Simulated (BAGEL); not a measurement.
**doublet AlH2SBr+ at 4 levels**

Aim: a comparison of 4 runs (UHF/STO-3G, ROHF/6-31G*, UHF/6-31G*, ROHF/cc-pVDZ) of doublet AlH2SBr+. 

The calculation is run with BAGEL 1.2.2.

1 further run of the same task is left out (for a known fault of the program).

## Step 1: The structure to begin with

AlH2SBr+ has 5 atoms, charge +1, and is taken as a doublet. SMILES of the parent species: `[SH][AlH][Br]`. Geometry: relaxed at PBE0-D4/def2-TZVP. This is one conformer, not always the lowest. That shape belongs to the parent species and isn't relaxed for this state.

Bond lengths: S1–Al2 2.170 Å, Al2–Br3 2.253 Å, S1–H4 1.345 Å, Al2–H5 1.569 Å. Angles: S1–Al2–Br3 118.8°, S1–Al2–H5 120.6°, Br3–Al2–H5 120.6°, Al2–S1–H4 93.1°.

## Step 2: The energy at UHF/STO-3G (density fitting with qzvpp-jkfit) (run 1)

input.json

```json
{ "bagel": [

{
  "title": "molecule",
  "basis": "sto-3g",
  "df_basis": "qzvpp-jkfit",
  "angstrom": true,
  "geometry": [
    { "atom": "S", "xyz": [   -1.672800,   -0.006500,    0.297400 ] },
    { "atom": "Al", "xyz": [    0.491600,    0.125600,    0.390900 ] },
    { "atom": "Br", "xyz": [    1.687800,   -0.358500,   -1.456100 ] },
    { "atom": "H", "xyz": [   -1.666700,   -0.383200,   -0.993500 ] },
    { "atom": "H", "xyz": [    1.210000,    0.548800,    1.719900 ] }
  ]
},
{ "title": "uhf", "charge": 1, "nopen": 1 },
{ "title": "print", "file": "orbitals.molden", "orbitals": true }

]}
```

On the command line:

```console
$ BAGEL_NUM_THREADS=1 BAGEL input.json > input.out
```

The log of the run:

```text
* using 1 threads per process

  ===============================================================
  ===============================================================

  *** Geometry ***

  { "atom" : "S", "xyz" : [     -3.161134,     -0.012283,      0.562005 ] },
  { "atom" : "Al", "xyz" : [      0.928989,      0.237350,      0.738694 ] },
  { "atom" : "Br", "xyz" : [      3.189480,     -0.677467,     -2.751630 ] },
  { "atom" : "H", "xyz" : [     -3.149607,     -0.724143,     -1.877443 ] },
  { "atom" : "H", "xyz" : [      2.286569,      1.037082,      3.250140 ] },

  Number of auxiliary basis functions:      558

  Since a DF basis is specified, we compute 2- and 3-index integrals:
    o Being stored without compression. Storage requirement is 0.006 GB

  Number of basis functions:       38
  Number of electrons      :       66

    * METHOD: MOLECULE                             0.26

  *** Open-shell HF ***

  === Nuclear Repulsion ===
   262.4750335911

      * DIIS with orbital gradients will be used.

  === UHF iteration (sto-3g) ===
      0      -3177.82571937          0.01924092           0.11
      1      -3177.90473852          0.00385823           0.11
      2      -3177.90763189          0.00096547           0.11
      3      -3177.90793307          0.00029623           0.11
      4      -3177.90800893          0.00005789           0.11
      5      -3177.90802848          0.00001158           0.11
      6      -3177.90803299          0.00000199           0.11
      7      -3177.90803411          0.00000089           0.11
      8      -3177.90803466          0.00000035           0.11
      9      -3177.90803477          0.00000011           0.11
     10      -3177.90803477          0.00000005           0.11
     11      -3177.90803477          0.00000003           0.11
     12      -3177.90803477          0.00000002           0.11
     13      -3177.90803477          0.00000001           0.11
     14      -3177.90803477          0.00000001           0.11
    * SCF iteration converged.

    * S^2 (UHF) is 0.7556

    * Permanent dipole moment:
           (    2.909648,    -0.359624,    -1.699468) a.u.

    * METHOD: UHF                                  1.77

    * METHOD: PRINT                                0.00

  ===============================================================
```

It took 2.2 s on 1 thread of Arm Neoverse V1, shared host; peak memory 0.084 GiB.

## Step 3: A single-point energy at ROHF/6-31G(d) (density fitting with qzvpp-jkfit, spherical functions) (run 2)

calc.json

```json
{ "bagel": [

{
  "title": "molecule",
  "basis": "6-31gs.json",
  "df_basis": "qzvpp-jkfit",
  "angstrom": "true",
  "geometry": [
    { "atom": "S", "xyz": [   -1.672800,   -0.006500,    0.297400 ] },
    { "atom": "Al", "xyz": [    0.491600,    0.125600,    0.390900 ] },
    { "atom": "Br", "xyz": [    1.687800,   -0.358500,   -1.456100 ] },
    { "atom": "H", "xyz": [   -1.666700,   -0.383200,   -0.993500 ] },
    { "atom": "H", "xyz": [    1.210000,    0.548800,    1.719900 ] }
  ]
},
{ "title": "rohf", "charge": 1, "nopen": 1 },
{ "title": "print", "file": "orbitals.molden", "orbitals": "true" }

]}
```

The basis set 6-31G* is read from a file made from the Basis Set Exchange's data (not shown).

On the command line:

```console
$ BAGEL_NUM_THREADS=1 BAGEL calc.json > calc.out
```

The log of the run:

```text
* using 1 threads per process

  ===============================================================
  ===============================================================

  *** Geometry ***

  { "atom" : "S", "xyz" : [     -3.161134,     -0.012283,      0.562005 ] },
  { "atom" : "Al", "xyz" : [      0.928989,      0.237350,      0.738694 ] },
  { "atom" : "Br", "xyz" : [      3.189480,     -0.677467,     -2.751630 ] },
  { "atom" : "H", "xyz" : [     -3.149607,     -0.724143,     -1.877443 ] },
  { "atom" : "H", "xyz" : [      2.286569,      1.037082,      3.250140 ] },

  Number of auxiliary basis functions:      558

  Since a DF basis is specified, we compute 2- and 3-index integrals:
    o Being stored without compression. Storage requirement is 0.023 GB

  Number of basis functions:       72
  Number of electrons      :       66

    * METHOD: MOLECULE                             0.35

  *** Open-shell HF ***

  === Nuclear Repulsion ===
   262.4750335911

      * DIIS with orbital gradients will be used.

  === ROHF iteration (6-31gs.json) ===
      0      -3212.36054323          0.01939437           0.23
      1      -3212.43558891          0.00772149           0.22
      2      -3212.44391284          0.00403491           0.23
      3      -3212.44556112          0.00071649           0.23
      4      -3212.44575149          0.00020109           0.23
      5      -3212.44577930          0.00005553           0.22
      6      -3212.44578400          0.00001707           0.22
      7      -3212.44578525          0.00000539           0.22
      8      -3212.44578553          0.00000192           0.22
      9      -3212.44578561          0.00000064           0.22
     10      -3212.44578560          0.00000015           0.22
     11      -3212.44578560          0.00000005           0.22
     12      -3212.44578560          0.00000002           0.22
     13      -3212.44578560          0.00000002           0.22
     14      -3212.44578560          0.00000001           0.23
     15      -3212.44578560          0.00000001           0.23
    * SCF iteration converged.

    * S^2 (ROHF) is 0.7500

    * Permanent dipole moment:
           (    2.889477,    -0.277874,    -1.417703) a.u.

    * METHOD: ROHF                                 3.89

    * METHOD: PRINT                                0.01

  ===============================================================
```

Run time: 4.5 s. Hardware: 1 thread of Arm Neoverse V1, shared host; peak memory 0.13 GiB.

## Step 4: The energy at UHF/6-31G(d) (density fitting with qzvpp-jkfit, spherical functions) (run 3)

job.json

```json
{ "bagel": [

{
  "title": "molecule",
  "basis": "6-31gs.json",
  "df_basis": "qzvpp-jkfit",
  "angstrom": true,
  "geometry": [
    { "atom": "S", "xyz": [   -1.672800,   -0.006500,    0.297400 ] },
    { "atom": "Al", "xyz": [    0.491600,    0.125600,    0.390900 ] },
    { "atom": "Br", "xyz": [    1.687800,   -0.358500,   -1.456100 ] },
    { "atom": "H", "xyz": [   -1.666700,   -0.383200,   -0.993500 ] },
    { "atom": "H", "xyz": [    1.210000,    0.548800,    1.719900 ] }
  ]
},
{ "title": "uhf", "charge": 1, "nopen": 1 },
{ "title": "print", "file": "orbitals.molden", "orbitals": true }

]}
```

The basis set 6-31G* is read from a file made from the Basis Set Exchange's data (not shown).

On the command line:

```console
$ BAGEL_NUM_THREADS=1 BAGEL job.json > job.out
```

The log of the run:

```text
* using 1 threads per process

  ===============================================================
  ===============================================================

  *** Geometry ***

  { "atom" : "S", "xyz" : [     -3.161134,     -0.012283,      0.562005 ] },
  { "atom" : "Al", "xyz" : [      0.928989,      0.237350,      0.738694 ] },
  { "atom" : "Br", "xyz" : [      3.189480,     -0.677467,     -2.751630 ] },
  { "atom" : "H", "xyz" : [     -3.149607,     -0.724143,     -1.877443 ] },
  { "atom" : "H", "xyz" : [      2.286569,      1.037082,      3.250140 ] },

  Number of auxiliary basis functions:      558

  Since a DF basis is specified, we compute 2- and 3-index integrals:
    o Being stored without compression. Storage requirement is 0.023 GB

  Number of basis functions:       72
  Number of electrons      :       66

    * METHOD: MOLECULE                             0.35

  *** Open-shell HF ***

  === Nuclear Repulsion ===
   262.4750335911

      * DIIS with orbital gradients will be used.

  === UHF iteration (6-31gs.json) ===
      0      -3212.36054323          0.01939437           0.23
      1      -3212.43916817          0.00771270           0.22
      2      -3212.44813316          0.00402390           0.22
      3      -3212.44981717          0.00071935           0.21
      4      -3212.45008374          0.00020417           0.22
      5      -3212.45011709          0.00006028           0.22
      6      -3212.45012425          0.00001988           0.22
      7      -3212.45012560          0.00000703           0.22
      8      -3212.45012596          0.00000274           0.22
      9      -3212.45012608          0.00000103           0.22
     10      -3212.45012611          0.00000042           0.22
     11      -3212.45012613          0.00000020           0.22
     12      -3212.45012613          0.00000008           0.22
     13      -3212.45012613          0.00000003           0.22
     14      -3212.45012613          0.00000002           0.22
     15      -3212.45012613          0.00000001           0.23
     16      -3212.45012613          0.00000001           0.23
    * SCF iteration converged.

    * S^2 (UHF) is 0.7596

    * Permanent dipole moment:
           (    2.888844,    -0.278472,    -1.419643) a.u.

    * METHOD: UHF                                  4.08

    * METHOD: PRINT                                0.01

  ===============================================================
```

Wall time 4.8 s (1 thread of Arm Neoverse V1, shared host); peak memory 0.13 GiB.

## Step 5: A single-point energy at ROHF/cc-pVDZ (density fitting with qzvpp-jkfit) (run 4)

input.json, as its differences from that of step 2:

```diff
@@ -4,3 +4,3 @@
   "title": "molecule",
-  "basis": "sto-3g",
+  "basis": "cc-pvdz.json",
   "df_basis": "qzvpp-jkfit",
@@ -15,4 +15,12 @@
 },
-{ "title": "uhf", "charge": 1, "nopen": 1 },
-{ "title": "print", "file": "orbitals.molden", "orbitals": true }
+{
+  "title": "rohf",
+  "charge": 1,
+  "nopen": 1
+},
+{
+  "title": "print",
+  "file": "orbitals.molden",
+  "orbitals": true
+}
```

The basis set cc-pVDZ is read from a file made from the Basis Set Exchange's data (not shown).

On the command line:

```console
$ BAGEL_NUM_THREADS=1 BAGEL input.json > input.out
```

The log of the run:

```text
* using 1 threads per process

  ===============================================================
  ===============================================================

  *** Geometry ***

  { "atom" : "S", "xyz" : [     -3.161134,     -0.012283,      0.562005 ] },
  { "atom" : "Al", "xyz" : [      0.928989,      0.237350,      0.738694 ] },
  { "atom" : "Br", "xyz" : [      3.189480,     -0.677467,     -2.751630 ] },
  { "atom" : "H", "xyz" : [     -3.149607,     -0.724143,     -1.877443 ] },
  { "atom" : "H", "xyz" : [      2.286569,      1.037082,      3.250140 ] },

  Number of auxiliary basis functions:      558

  Since a DF basis is specified, we compute 2- and 3-index integrals:
    o Being stored without compression. Storage requirement is 0.024 GB

  Number of basis functions:       73
  Number of electrons      :       66

    * METHOD: MOLECULE                             0.33

  *** Open-shell HF ***

  === Nuclear Repulsion ===
   262.4750335911

      * DIIS with orbital gradients will be used.

  === ROHF iteration (cc-pvdz.json) ===
      0      -3212.68962391          0.01867095           0.23
      1      -3212.76011422          0.00628309           0.22
      2      -3212.76814135          0.00266803           0.22
      3      -3212.76956324          0.00069420           0.22
      4      -3212.76975860          0.00013575           0.22
      5      -3212.76978023          0.00005229           0.23
      6      -3212.76978275          0.00001155           0.23
      7      -3212.76978399          0.00000404           0.23
      8      -3212.76978415          0.00000112           0.23
      9      -3212.76978417          0.00000021           0.22
     10      -3212.76978417          0.00000007           0.23
     11      -3212.76978417          0.00000003           0.23
     12      -3212.76978417          0.00000001           0.23
     13      -3212.76978417          0.00000001           0.23
    * SCF iteration converged.

    * S^2 (ROHF) is 0.7500

    * Permanent dipole moment:
           (    2.871546,    -0.262886,    -1.363769) a.u.

    * METHOD: ROHF                                 3.43

    * METHOD: PRINT                                0.01

  ===============================================================
```

It took 4.2 s on 1 thread of Arm Neoverse V1, shared host; peak memory 0.13 GiB.

## Step 6: The series

```tsv
run	level	energy (Eh)	⟨S²⟩	wall time
1	UHF/STO-3G (density fitting with qzvpp-jkfit)	-3177.908035	0.756	2.2 s
2	ROHF/6-31G* (density fitting with qzvpp-jkfit, spherical functions)	-3212.445786	0.750	4.5 s
3	UHF/6-31G* (density fitting with qzvpp-jkfit, spherical functions)	-3212.450126	0.760	4.8 s
4	ROHF/cc-pVDZ (density fitting with qzvpp-jkfit)	-3212.769784	0.750	4.2 s
```

## Step 7: Outcome

```
           quantity           value
run 4: total energy  -3212.76978 Eh
        run 4: ⟨S²⟩           0.750
```

In run 1 the basis is minimal, so the values are rough. All runs together took 16 s, the longest 4.8 s.
